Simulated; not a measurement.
What does this script print? It uses an electronic-structure code, Python API.

The script, `c2h4aln_bde.py`:
```python
"""X-H bond energies and deprotonation of C2H4AlN without relaxation."""

from dataclasses import dataclass

import dft as az


@dataclass(frozen=True)
class Settings:
    basis_set: str = "def2-TZVPP"
    functional: str = "cam_b3lyp"


opts = Settings()


def total_energy(molecule, charge=0, unpaired=0):
    calc = molecule.calculation().basis(gaussian=opts.basis_set).functional(opts.functional)
    if charge:
        calc = calc.charge(charge)
    if unpaired:
        calc = calc.spin("collinear", total=unpaired)
    return calc.run(threads=1, backend="cpu").report["free_energy_ev"]

def without(molecule, index):
    rest = az.Crystal.molecule()
    for i, site in enumerate(molecule.cartesian_sites):
        if i != index:
            rest = rest.atom(site.symbol, site.position_ang)
    return rest


def main() -> None:
    geometry_ang = [
        ("N", [-1.2834, 1.0979, -0.9721]),
        ("C", [-0.5432, 0.3489, -0.3635]),
        ("C", [0.7568, 0.083, 0.3122]),
        ("Al", [-0.0379, -1.4803, 0.4427]),
        ("H", [-1.042, 2.1047, -1.1962]),
        ("H", [0.8994, 0.6769, 1.2643]),
        ("H", [1.6687, 0.1116, -0.3796]),
        ("H", [-0.3262, -2.9999, 0.8364]),
    ]
    mol = az.Crystal.molecule()
    for symbol, xyz in geometry_ang:
        mol = mol.atom(symbol, xyz)

    whole = total_energy(mol, 0)
    hydrogen = total_energy(az.Crystal.molecule().atom("H", (0, 0, 0)), 0, 1)
    print(f"E(molecule) = {whole:.5f} eV, E(H) = {hydrogen:.5f} eV")
    for index in [4, 6, 7]:
        radical = total_energy(without(mol, index), 0, 1)
        print(f"H{index}: homolysis {23.060548 * (radical + hydrogen - whole):.1f} kcal/mol")
        anion = total_energy(without(mol, index), -1)
        print(f"H{index}: loss of a proton {23.060548 * (anion - whole):.1f} kcal/mol")


if __name__ == "__main__":
    main()
```

```console
$ python c2h4aln_bde.py
E(molecule) = -10221.92873 eV, E(H) = -13.57334 eV
H4: homolysis 63.7 kcal/mol
H4: loss of a proton 375.4 kcal/mol
H6: homolysis 74.0 kcal/mol
H6: loss of a proton 368.5 kcal/mol
H7: homolysis 65.3 kcal/mol
H7: loss of a proton 357.6 kcal/mol
```

What to keep in mind:
- Total energies depend on the basis set; only differences at equal settings carry meaning.
- The geometry is a force-field or estimated start, not a minimum of this method, and the basis set is short of its limit. All parts are taken at fixed geometry, without zero-point energy.
- Anions want diffuse functions, which this basis lacks.
- It ran for 58 s on 1 thread of Arm Neoverse V2 (shared host), peak memory 0.5 GiB.

(Lines on the test bed's own set-up are left out of the output.)
